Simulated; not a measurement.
**Ga5N2: from a guess to a relaxed structure**

Aim: relax a trial structure of Ga5N2 and see where it ends.

Method: DFT PBE, scalar-relativistic, plane waves, PAW.

**1. The system as given**

Symmetry: F-43m, No. 216, cubic system. The conventional cell has a = 7.437 Å, b = 7.437 Å, c = 7.437 Å, α = 90.00°, β = 90.00°, γ = 90.00°. Ga (site symmetry 3m) has 1 N at 1.96 Å and 3 Ga at 2.05 Å in its first shell of neighbours. Around Ga (site symmetry -43m) lie 12 Ga at 3.04 Å and 4 N at 3.22 Å. N (site symmetry -43m) has 16 Ga at 3.16 to 3.22 Å and 4 N at 3.22 Å in its first shell of neighbours. Around N (site symmetry -43m) lie 4 Ga at 1.96 Å.

Coordinates:

```
Ga N
1.0
     0.00000    3.71845    3.71845
     3.71845    0.00000    3.71845
     3.71845    3.71845    0.00000
Ga N
5 2
Cartesian
  4.4445 4.4445 4.4445
  2.9924 2.9924 4.4445
  2.9924 4.4445 2.9924
  4.4445 2.9924 2.9924
  1.8592 1.8592 1.8592
  0.0000 0.0000 0.0000
  5.5777 5.5777 5.5777
```

The cell is invented: random cell by space group and Wyckoff sites (F-43m, No. 216). Lengths come from tabulated atomic sizes and are only a guess.

**2. Probe: one point on a coarse mesh**

input.yaml reads:

```yaml
crystal:
  lattice:
    - [0.0, 3.71845362, 3.71845362]
    - [3.71845362, 0.0, 3.71845362]
    - [3.71845362, 3.71845362, 0.0]
  atoms:
    - { symbol: Ga, position: [0.59763178, 0.59763178, 0.59763178] }
    - { symbol: Ga, position: [0.59763178, 0.59763178, 0.20710467] }
    - { symbol: Ga, position: [0.59763178, 0.20710467, 0.59763178] }
    - { symbol: Ga, position: [0.20710467, 0.59763178, 0.59763178] }
    - { symbol: Ga, position: [0.25, 0.25, 0.25] }
    - { symbol: "N", position: [0.0, 0.0, 0.0] }
    - { symbol: "N", position: [0.75, 0.75, 0.75] }
basis:
  ecutwfc: 420
kpoints:
  mp_grid: { grid: [4, 4, 4] }
hamiltonian:
  xc: pbe
scf:
  occupations: { method: gaussian, width: 0.1 }
  lower_state_search: "off"
output:
  forces: true
  stress: true
  eigenvalues: true
```

Started as:

```bash
dft run input.yaml --threads 1 --pin off --max-ram 2560MiB --backend cpu --events-out ev --progress --plain --runs-dir out
```

Standard output, shortened:

```text
[...]
SCF converged after 9 iterations
Free energy (F): -19670.370938 eV
[...]
E sigma→0 (E₀):  -19670.357573 eV
Entropy (-TS):   -0.026730 eV (-3.819 meV/atom)
Fermi energy:    9.891942 eV
[...]
--- Forces (eV/Å), atoms counted from 1 ---
  atom   1  Ga     8.43644250     8.43644250     8.43644250
  atom   2  Ga    -8.43644250    -8.43644250     8.43644250
  atom   3  Ga    -8.43644250     8.43644250    -8.43644250
  atom   4  Ga     8.43644250    -8.43644250    -8.43644250
  atom   5  Ga    -0.00000000     0.00000000     0.00000000
  atom   6  N     -0.00000000     0.00000000     0.00000000
  atom   7  N      0.00000000     0.00000000     0.00000000
[...]
--- Stress (GPa, compression-positive) ---
       34.821261       0.000000      -0.000000
       -0.000000      34.821261       0.000000
       -0.000000       0.000000      34.821261
  P = ⅓ Tr σ = 34.8213 GPa (348.213 kbar)
--- Band table (eV; the first three rows and the last of 8) ---
[...]
```

Run time: 7.4 s. Hardware: 1 thread of Arm Neoverse N1, shared host; peak memory 0.31 GiB.

From the probe: pressure 34.8 GPa, largest force 14.61 eV/Å, gap on this mesh none (metal). A cheap, loose relaxation comes first.

**3. Spin check on a coarse mesh**

Changes to input.yaml since step 2:

```diff
@@ -11,4 +11,4 @@
     - { symbol: Ga, position: [0.25, 0.25, 0.25] }
-    - { symbol: "N", position: [0.0, 0.0, 0.0] }
-    - { symbol: "N", position: [0.75, 0.75, 0.75] }
+    - { symbol: "N", position: [0.0, 0.0, 0.0], spin: 1.0 }
+    - { symbol: "N", position: [0.75, 0.75, 0.75], spin: 1.0 }
 basis:
@@ -26 +26,4 @@
   eigenvalues: true
+  populations: true
+magnetization:
+  spin_polarized: true
```

Started as:

```bash
dft run input.yaml --threads 1 --pin off --max-ram 2560MiB --backend cpu --events-out ev --progress --plain --runs-dir out
```

Standard output, shortened:

```text
[...]
SCF converged after 18 iterations
Magnetization: 1.0495 μB (38.0248 up, 36.9752 down)
Absolute magnetization: 1.4926 μB (∫|ρ↑−ρ↓|, with the PAW one-centre terms)
Spin contamination: 0.1620 ħ² per cell (⟨S²⟩ above its minimum at these occupations)
[...]
Free energy (F): -19670.529888 eV
[...]
E sigma→0 (E₀):  -19670.521472 eV
Entropy (-TS):   -0.016832 eV (-2.405 meV/atom)
Fermi energy:    10.155590 eV
[...]
       -0.000000       0.000000      36.419057
  P = ⅓ Tr σ = 36.4191 GPa (364.191 kbar)
--- Band table (eV; the first three rows and the last of 16) ---
[...]
--- Löwdin populations: 7 sites ---
  site symbol       q [e]    m [muB]
     0     Ga     12.6791    -0.0522
     1     Ga     12.6791    -0.0522
     2     Ga     12.6791    -0.0522
     3     Ga     12.6791    -0.0522
     4     Ga     12.8817    -0.0576
     5      N      5.4890     1.3112
     6      N      5.6523     0.0015
  spilling = 0.003473 (of n_electrons = 75.000000)
```

Run time: 27 s. Hardware: 1 thread of Arm Neoverse N1, shared host; peak memory 0.35 GiB.

Site by site:

```csv
atom,moment in the atom's sphere (μB),Löwdin electrons
Ga1,0.00,12.68
Ga2,0.00,12.68
Ga3,0.00,12.68
Ga4,0.00,12.68
Ga5,-0.01,12.88
N6,1.21,5.49
N7,0.00,5.65
```

The Löwdin counts miss 0.26 of the 75 electrons, which the atomic orbitals do not span, so they are no charges.

The same cell is solved with trial moments on N. The largest site moment that stays is 1.21 μB and the cell's total 1.05 μB. The workflow keeps spin only above 0.25 μB on a site, so spin is kept from here on.

**4. A loose first relaxation**

Changes to input.yaml since step 3:

```diff
@@ -29 +29,6 @@
   spin_polarized: true
+relax:
+  adjacent_minimum: "off"
+  f_tol: 0.04
+  max_steps: 70
+  cell: { stress_tol: 0.4 }
```

Started as:

```bash
dft run input.yaml --threads 1 --pin off --max-ram 2560MiB --backend cpu --events-out ev --progress --plain --runs-dir out
```

Standard output:

```text
Warning: RAYON_NUM_THREADS=1 ignored (pool sized by the plan → 1); use --threads N
Engine: dft, aarch64-unknown-linux-gnu
Pseudopotentials: kind: paw
Pseudopotential: Ga, paw, valence charge 13, recommended cutoff 420 eV (normal), Ga.paw
Pseudopotential: N, paw, valence charge 5, recommended cutoff 420 eV (normal), N.paw
Functional definition: PBE
  parameter kappa = 0.804
  parameter beta = 0.06672455060314922
  exchange = pbe_x(kappa = kappa, mu = beta*pi^2/3)
  correlation = pbe_c(beta = beta)
Crystal: 7 atoms, lattice volume = 102.829 Å³
Basis set: ecut = 420 eV, 1989 PW (Γ), exchange–correlation on 72×72×72 points (8 copies of the dense FFT grid, shifted against one another)
Bands: 47, of which v1, the nominal top of the filled ones, is band 38 counted from 1 (37 counted from 0)
Symmetry: 24 space group operations
Space group: F-43m (ITA 216), of the structure as read, at distance tolerance 4.7e-5 Å
Magnetic group: BNS 216.74 (UNI 1576), of the structure as read, at distance tolerance 4.7e-5 Å
k-points: 8 of 64 (time reversal used)
Non-local potential: Ga, projectors of the file, l = 0: 2, l = 1: 2, l = 2: 3, l = 3: 1
Non-local potential: N, projectors of the file, l = 0: 2, l = 1: 2, l = 2: 1
PAW form: soft (Blöchl's): semilocal exchange-correlation on the pseudo side does not see the compensation charge
PAW one-centre angular grid: Ga, 590 points (default); XC on 64 Gauss nodes
PAW one-centre angular grid: N, 110 points (default); XC on 64 Gauss nodes
Starting moments: Σ|m| = 2 μB on 2 of 7 sites
Initial wavefunctions: pseudopotential atomic-orbital guess
Functional: x = pbe(κ = 0.804, μ = 0.2195149727645171), c = pbe(β = 0.06672455060314922)
SCF iter   1: F=—  HF=-19673.219281 eV  |F-HF|=—  |Δ(HF+E_count)|=         —  Δρ=5.39e-2 (↑4.04e-2 ↓5.39e-2)  dr2=1.43e1  dr2_m=3.23e-1  M=1.357 μB ∫|m|=1.638 μB  β_m=0.30  ethr=3.10e-3  ⟨swp⟩=6.4  Hψ=3336  notcnv=0
preconditioner: auto → Resta (q_TF=auto, 2.589 Å⁻¹)  ε∞=4.4  [insulator: Δε(μ)=0.145 eV  Ē_g=17.156 eV  σ=0.100 eV  W_gap=0.51  n_scr=26 (ndim 8)  ℏωp=31.7 eV  f_vac=0.000  D(μ)=1.09/eV (n_scr^D=0)  ε∞_Penn≈4.4]
spin=Collinear: Resta preconditioning applied to the charge; magnetization (m = ρ↑ − ρ↓) channel mixes plain (no charge-response kernel on spin).
SCF iter   2: F=—  HF=-19671.333445 eV  |F-HF|=—  |Δ(HF+E_count)|=    1.89e0  Δρ=2.89e-2 (↑2.89e-2 ↓2.69e-2)  dr2=3.30e0  dr2_m=1.89e-1  M=1.065 μB ∫|m|=1.474 μB  β_m=0.30  ethr=3.10e-3  ⟨swp⟩=2.8  Hψ=1193  notcnv=0  defer=51
preconditioner: auto → Kerker (q_TF=auto, 2.589 Å⁻¹)  [metal: Δε(μ)=0.078 eV  Ē_g=16.670 eV  σ=0.100 eV  W_gap=0.37  n_scr=26 (ndim 8)  ℏωp=31.7 eV  f_vac=0.000  D(μ)=3.74/eV (n_scr^D=26)]
spin=Collinear: Kerker preconditioning applied to the charge; magnetization (m = ρ↑ − ρ↓) channel mixes plain (no charge-response kernel on spin).
SCF iter   3: F=—  HF=-19670.961546 eV  |F-HF|=—  |Δ(HF+E_count)|=   3.72e-1  Δρ=2.03e-2 (↑1.95e-2 ↓2.03e-2)  dr2=1.72e0  dr2_m=1.34e-1  M=1.183 μB ∫|m|=1.560 μB  β_m=0.30  ethr=3.10e-3  ⟨swp⟩=2.0  Hψ=922  notcnv=0  defer=52
SCF iter   4: F=—  HF=-19670.484298 eV  |F-HF|=—  |Δ(HF+E_count)|=   4.77e-1  Δρ=1.31e-2 (↑1.31e-2 ↓6.77e-3)  dr2=2.31e-1  dr2_m=6.88e-2  M=1.020 μB ∫|m|=1.414 μB  β_m=0.30  ethr=2.30e-3  ⟨swp⟩=2.7  Hψ=1440  notcnv=0  defer=55
SCF iter   5: F=—  HF=-19670.513123 eV  |F-HF|=—  |Δ(HF+E_count)|=   2.88e-2  Δρ=1.21e-2 (↑5.77e-3 ↓1.21e-2)  dr2=2.29e-1  dr2_m=5.00e-2  M=1.162 μB ∫|m|=1.522 μB  β_m=0.30  ethr=3.08e-4  ⟨swp⟩=2.4  Hψ=1247  notcnv=0  defer=55
SCF iter   6: F=—  HF=-19670.507385 eV  |F-HF|=—  |Δ(HF+E_count)|=   5.74e-3  Δρ=6.00e-3 (↑6.00e-3 ↓5.68e-3)  dr2=2.60e-2  dr2_m=2.80e-2  M=1.039 μB ∫|m|=1.442 μB  β_m=0.30  ethr=3.05e-4  ⟨swp⟩=2.1  Hψ=880  notcnv=0  defer=54
SCF iter   7: F=—  HF=-19670.515418 eV  |F-HF|=—  |Δ(HF+E_count)|=   8.03e-3  Δρ=5.59e-3 (↑3.76e-3 ↓5.59e-3)  dr2=1.42e-2  dr2_m=1.97e-2  M=1.086 μB ∫|m|=1.475 μB  β_m=0.30  ethr=3.47e-5  ⟨swp⟩=2.1  Hψ=1238  notcnv=0  defer=54
SCF iter   8: F=—  HF=-19670.519357 eV  |F-HF|=—  |Δ(HF+E_count)|=   3.94e-3  Δρ=3.64e-3 (↑3.64e-3 ↓3.58e-3)  dr2=4.05e-4  dr2_m=1.22e-2  M=1.058 μB ∫|m|=1.459 μB  β_m=0.30  ethr=1.90e-5  ⟨swp⟩=1.5  Hψ=798  notcnv=0  defer=54
SCF iter   9: F=—  HF=-19670.523212 eV  |F-HF|=—  |Δ(HF+E_count)|=   3.86e-3  Δρ=2.94e-3 (↑2.84e-3 ↓2.94e-3)  dr2=8.77e-5  dr2_m=7.86e-3  M=1.053 μB ∫|m|=1.458 μB  β_m=0.30  ethr=5.41e-7  ⟨swp⟩=2.0  Hψ=1303  notcnv=0  defer=54
Mixer restart at iter 9: flushing history
spin-set hold released at iteration 9 (site moments contracting): the magnetisation degrees of freedom join the quasi-Newton model from the next iteration; the mixer history was flushed
SCF iter  10: F=—  HF=-19670.525420 eV  |F-HF|=—  |Δ(HF+E_count)|=   2.21e-3  Δρ=2.39e-3 (↑2.30e-3 ↓2.39e-3)  dr2=7.41e-5  dr2_m=5.19e-3  M=1.051 μB ∫|m|=1.460 μB  β_m=0.51  ethr=1.17e-7  ⟨swp⟩=2.6  Hψ=1321  notcnv=0  defer=54
SCF iter  11: F=—  HF=-19670.529570 eV  |F-HF|=—  |Δ(HF+E_count)|=   4.15e-3  Δρ=6.66e-4 (↑6.25e-4 ↓6.66e-4)  dr2=1.14e-4  dr2_m=3.85e-4  M=1.049 μB ∫|m|=1.472 μB  β_m=0.82  ethr=9.88e-8  ⟨swp⟩=3.0  Hψ=1507  notcnv=0  defer=54
SCF iter  12: F=—  HF=-19670.529943 eV  |F-HF|=—  |Δ(HF+E_count)|=   3.73e-4  Δρ=2.43e-4 (↑2.43e-4 ↓7.73e-5)  dr2=9.38e-5  dr2_m=8.01e-6  M=1.047 μB ∫|m|=1.483 μB  β_m=0.79  ethr=9.88e-8  ⟨swp⟩=2.9  Hψ=1344  notcnv=0  defer=54
SCF iter  13: F=—  HF=-19670.529907 eV  |F-HF|=—  |Δ(HF+E_count)|=   3.64e-5  Δρ=2.49e-4 (↑7.69e-5 ↓2.49e-4)  dr2=2.16e-4  dr2_m=1.06e-5  M=1.052 μB ∫|m|=1.488 μB  β_m=0.79  ethr=9.88e-8  ⟨swp⟩=2.0  Hψ=1303  notcnv=0  defer=54
SCF iter  14: F=—  HF=-19670.529889 eV  |F-HF|=—  |Δ(HF+E_count)|=   1.79e-5  Δρ=3.79e-5 (↑2.81e-5 ↓3.79e-5)  dr2=4.57e-6  dr2_m=2.03e-7  M=1.050 μB ∫|m|=1.489 μB  β_m=0.75  ethr=9.88e-8  ⟨swp⟩=1.6  Hψ=810  notcnv=0  defer=54
SCF iter  15: F=—  HF=-19670.529888 eV  |F-HF|=—  |Δ(HF+E_count)|=   5.78e-7  Δρ=1.82e-5 (↑1.82e-5 ↓1.53e-5)  dr2=1.94e-6  dr2_m=6.73e-8  M=1.050 μB ∫|m|=1.490 μB  β_m=0.79  ethr=6.09e-9  ⟨swp⟩=2.0  Hψ=1302  notcnv=0  defer=54
SCF iter  16: F=—  HF=-19670.529888 eV  |F-HF|=—  |Δ(HF+E_count)|=   9.08e-9  Δρ=6.71e-6 (↑5.99e-6 ↓6.71e-6)  dr2=1.70e-7  dr2_m=1.07e-8  M=1.050 μB ∫|m|=1.490 μB  β_m=0.76  ethr=2.58e-9  ⟨swp⟩=2.0  Hψ=1151  notcnv=0  defer=54
iter 17 did not close the SCF: its close was put off for a magnetic moment that had not settled (scf_convergence_deferred on its scf_iter line)
SCF iter  17: F=-19670.529888 eV  HF=-19670.529888 eV  |F-HF|=5.82e-11  |Δ(HF+E_count)|=   1.01e-8  Δρ=3.82e-6 (↑3.82e-6 ↓2.86e-6)  dr2=2.03e-8  dr2_m=6.01e-9  M=1.050 μB ∫|m|=1.490 μB  β_m=0.85  ethr=1.33e-10  ⟨swp⟩=10.4  Hψ=3330  notcnv=0
SCF iter  18: F=-19670.529888 eV  HF=-19670.529888 eV  |F-HF|=6.66e-10  |Δ(HF+E_count)|=   1.30e-8  Δρ=8.42e-7 (↑8.42e-7 ↓7.44e-7)  dr2=9.40e-10  dr2_m=3.75e-10  M=1.050 μB ∫|m|=1.489 μB  ethr=2.71e-11  ⟨swp⟩=1.9  Hψ=2306  notcnv=0
SCF 1 converged in 18 iterations: F = -19670.529888 eV  dr2 = 9.40e-10
relax step   1: F+E_penalty+E_count = -19670.52988814 eV  Δ(F+E_penalty+E_count) = +0.000e0 eV  max|allowed force component| = 8.352e0 eV/Å  Δτ_max = 0.0000 Å  P = +36.419 GPa  Ω = 102.829 Å³  (18 SCF iters, dr2 threshold 1.00e-7 eV, accepted)
[... from here on, the SCF cycles and remarks between the steps are left out ...]
relax step   2: F+E_penalty+E_count = -19676.37644549 eV  Δ(F+E_penalty+E_count) = -5.847e0 eV  max|allowed force component| = 1.686e0 eV/Å  Δτ_max = 0.1251 Å  P = +8.196 GPa  Ω = 118.349 Å³  energy of the carried Pulay correction = -2.364e-2 eV  (11 SCF iters, dr2 threshold 7.00e-7 eV, accepted)
relax step   3: F+E_penalty+E_count = -19676.86320543 eV  Δ(F+E_penalty+E_count) = -4.868e-1 eV  max|allowed force component| = 7.444e-1 eV/Å  Δτ_max = 0.0328 Å  P = +3.889 GPa  Ω = 123.996 Å³  energy of the carried Pulay correction = -3.145e-2 eV  (9 SCF iters, dr2 threshold 7.00e-7 eV, accepted)
relax step   4: F+E_penalty+E_count = -19677.02273013 eV  Δ(F+E_penalty+E_count) = -1.595e-1 eV  max|allowed force component| = 1.467e-1 eV/Å  Δτ_max = 0.0273 Å  P = +0.945 GPa  Ω = 129.416 Å³  energy of the carried Pulay correction = -3.859e-2 eV  (9 SCF iters, dr2 threshold 7.00e-7 eV, accepted)
relax step   5: F+E_penalty+E_count = -19677.03039328 eV  Δ(F+E_penalty+E_count) = -7.663e-3 eV  max|allowed force component| = 7.545e-3 eV/Å  Δτ_max = 0.0087 Å  P = -0.048 GPa  Ω = 131.603 Å³  energy of the carried Pulay correction = -4.138e-2 eV  (8 SCF iters, dr2 threshold 7.00e-7 eV, accepted)
relax step   6: F+E_penalty+E_count = -19677.14190537 eV  Δ(F+E_penalty+E_count) = -1.115e-1 eV  max|allowed force component| = 1.695e-2 eV/Å  Δτ_max = 0.0000 Å  P = +1.026 GPa  Ω = 131.603 Å³  stress off target by 1.03e0 GPa  SCF on the basis re-selected at this cell (its energy is not comparable with the rows above)  (9 SCF iters)
relax step   7: F+E_penalty+E_count = -19677.14710313 eV  Δ(F+E_penalty+E_count) = -5.198e-3 eV  max|allowed force component| = 2.860e-2 eV/Å  Δτ_max = 0.0008 Å  P = +0.104 GPa  Ω = 133.875 Å³  energy of the carried Pulay correction = -2.671e-3 eV  (8 SCF iters, dr2 threshold 7.00e-7 eV, accepted)
relax step   8: F+E_penalty+E_count = -19677.15000136 eV  Δ(F+E_penalty+E_count) = -2.898e-3 eV  max|allowed force component| = 2.856e-2 eV/Å  Δτ_max = 0.0000 Å  P = +0.099 GPa  Ω = 133.875 Å³  stress off target by 9.93e-2 GPa  SCF on the basis re-selected at this cell (its energy is not comparable with the rows above)  (6 SCF iters)
basis re-selected at this cell: Δ(F+E_penalty+E_count) = -2.898e-3 eV, ΔP = -0.005 GPa vs the last step (what re-selecting the basis moved, of the pressure what is left beyond the Pulay correction that the steps carried, after the strain that the cell walked since its last selection, with what the two solves' SCF thresholds leave and, on support functions, any second-order correction that the steps lacked; it is no measure of the basis error at this ecutwfc). This SCF's stress stands 9.93e-2 GPa from its target on what of the cell is left free (relax.cell.stress_tol is 4.00e-1 GPa) and its largest allowed force component is 2.86e-2 eV/Å (relax.f_tol is 4.00e-2 eV/Å): within both
SCF converged after 6 iterations
Magnetization: 1.1934 μB (38.0967 up, 36.9033 down)
Absolute magnetization: 2.1271 μB (∫|ρ↑−ρ↓|, with the PAW one-centre terms)
Spin contamination: 0.3179 ħ² per cell (⟨S²⟩ above its minimum at these occupations)
Per-site moments (μB) at R_I (Å): [(-0.00544907986459675, 0.7970735531614955), (-0.005449079864596825, 0.7970735531614955), (-0.005449079864596326, 0.7970735531614955), (-0.005449079864596749, 0.7970735531614955), (-0.08086930002818118, 1.3780395181155192), (1.6175819460249197, 1.4030166141569453), (-0.014845728599972149, 0.7970735531614955)]
Free energy (F): -19677.150001 eV
Harris-Foulkes:  -19677.150001 eV  (|F-HF|=1.57e-9)
Internal energy: -19677.141381 eV  (E = F + TS)
E sigma→0 (E₀):  -19677.145691 eV
Entropy (-TS):   -0.008620 eV (-1.231 meV/atom)
Fermi energy:    7.120944 eV
--- Per-component energies (eV) ---
  E_band       = -372.165235
  E_kinetic    = 820.256958
  E_local      = -10910.752591  (includes V_loc(G=0)·N_el)
  E_nonlocal   = 2209.826353
  E_hartree    = 5008.017855
  E_xc         = -460.457733
  E_vxc        = -434.483048  (∫ρ·V_xc dr)
  E_paw        = -10185.622255  (= ΣΔE_a)
  E_vpaw       = -2073.047472  (= ΣTr[D̂ρ^β])
  E_aug_tail   = -0.000313  (compensation charges beyond the density's cutoff)
  E_ewald      = -6158.409654
  E_smearing   = -0.008620  (= −TS)
  E_closure    = 0.000000  (closes the sum)
  Σ components = -19677.150001   (vs F -19677.150001, Δ=0.00e0)
--- Forces (eV/Å), atoms counted from 1 ---
  atom   1  Ga     0.02856070     0.02856070     0.02856070
  atom   2  Ga    -0.02856070    -0.02856070     0.02856070
  atom   3  Ga    -0.02856070     0.02856070    -0.02856070
  atom   4  Ga     0.02856070    -0.02856070    -0.02856070
  atom   5  Ga    -0.00000000     0.00000000     0.00000000
  atom   6  N      0.00000000    -0.00000000    -0.00000000
  atom   7  N     -0.00000000     0.00000000     0.00000000
  max |Σ_I F_I| component: 6.50e-16 eV/Å
--- Stress (GPa, compression-positive) ---
        0.099312      -0.000000      -0.000000
       -0.000000       0.099312       0.000000
       -0.000000       0.000000       0.099312
  P = ⅓ Tr σ = 0.0993 GPa (0.993 kbar)
--- Band table (eV; the first three rows and the last of 16) ---
  k-point 0 ↑: bands = ["-10.2882", "-8.4034", "-8.4034", "-8.4034", "-8.3211", "-8.3211", "-8.2187", "-8.2187", "-8.2187", "-8.0795", "-8.0795", "-8.0795", "-8.0508", "-8.0508", "-8.0317", "-8.0317", "-8.0317", "-7.8841", "-7.8841", "-7.8748", "-7.8748", "-7.8748", "-7.8631", "-7.8631", "-7.8631", "-7.2045", "-6.0117", "-1.9865", "0.8876", "0.8876", "0.8876", "3.0288", "3.8174", "3.8174", "3.8174", "5.4968", "5.4968", "5.4968", "7.4938", "7.4938", "8.0192", "8.0192", "8.0192", "9.8014", "13.0497", "13.0497", "13.0497"]
[... 3 lines left out ...]
--- Relaxed structure (6 steps of the walk, 6 accepted, 2 SCFs on fresh bases) ---
  F+E_penalty+E_count = -19677.15000136 eV   max|allowed force component| = 2.856e-2 eV/Å   (the final SCF, on the basis selected at the relaxed cell)
  cell:  # Å, volume = 133.8752 Å³
    - [8.550904351446336e-33, 4.060287027269252, 4.060287027269252]
    - [4.060287027269252, -2.6449613262693766e-32, 4.060287027269252]
    - [4.060287027269252, 4.060287027269252, -1.1163504809245782e-32]
  atoms:
    - { symbol: Ga, position: [0.6126188687942385, 0.6126188687942385, 0.6126188687942385] }
    - { symbol: Ga, position: [0.6126188687942385, 0.6126188687942385, 0.16214339361728436] }
    - { symbol: Ga, position: [0.6126188687942385, 0.16214339361728436, 0.6126188687942385] }
    - { symbol: Ga, position: [0.16214339361728436, 0.6126188687942385, 0.6126188687942385] }
    - { symbol: Ga, position: [0.25, 0.25, 0.25] }
    - { symbol: N, position: [4.0299609502715524e-19, 5.300387916507139e-19, -2.717880640880754e-19] }
    - { symbol: N, position: [0.75, 0.75, 0.75] }
--- Löwdin populations: 7 sites ---
  site symbol       q [e]    m [muB]
     0     Ga     12.6980    -0.0856
     1     Ga     12.6980    -0.0856
     2     Ga     12.6980    -0.0856
     3     Ga     12.6980    -0.0856
     4     Ga     12.9043    -0.1657
     5      N      5.4300     1.7276
     6      N      5.6923    -0.0215
  spilling = 0.002417 (of n_electrons = 75.000000)
```

Wall time 2.5 min (1 thread of Arm Neoverse N1, shared host); peak memory 0.41 GiB.

The steps of the relaxation:

| step | E - E(step 1) (eV/cell) | largest force component (eV/Å) | pressure (GPa) | volume (Å³) |
| --- | --- | --- | --- | --- |
| 1 | 0.0000 | 8.3523 | 36.42 | 102.83 |
| 2 | -5.8466 | 1.6862 | 8.20 | 118.35 |
| 3 | -6.3333 | 0.7444 | 3.89 | 124.00 |
| 4 | -6.4928 | 0.1467 | 0.94 | 129.42 |
| 5 | -6.5005 | 0.0075 | -0.05 | 131.60 |
| 6 | -6.6120 | 0.0169 | 1.03 | 131.60 |
| 7 | -6.6172 | 0.0286 | 0.10 | 133.88 |
| 8 | -6.6201 | 0.0286 | 0.10 | 133.88 |

Step 1 is the start. Steps 6, 8 each repeat the geometry before them on a plane-wave basis chosen anew, so the energy can jump there without any move.

Lengths and angles in the start's conventional setting:

|  | before | after | change |
| --- | --- | --- | --- |
| a (Å) | 7.437 | 8.121 | +9.2 % |
| b (Å) | 7.437 | 8.121 | +9.2 % |
| c (Å) | 7.437 | 8.121 | +9.2 % |
| volume (Å³/atom) | 14.69 | 19.13 | +30.2 % |
| shortest distance (Å) | 1.963 | 1.932 | -1.5 % |
| space group (0.01 Å) | F-43m | F-43m | same |

Forces and stress were held to the start's 24 operations: a distortion of lower symmetry was not tested.

Site by site:

```csv
atom,moment in the atom's sphere (μB),Löwdin electrons
Ga1,-0.01,12.70
Ga2,-0.01,12.70
Ga3,-0.01,12.70
Ga4,-0.01,12.70
Ga5,-0.08,12.90
N6,1.62,5.43
N7,-0.01,5.69
```

The Löwdin counts miss 0.18 of the 75 electrons, which the atomic orbitals do not span, so they are no charges.

(Part 1 of 3 ends here.)
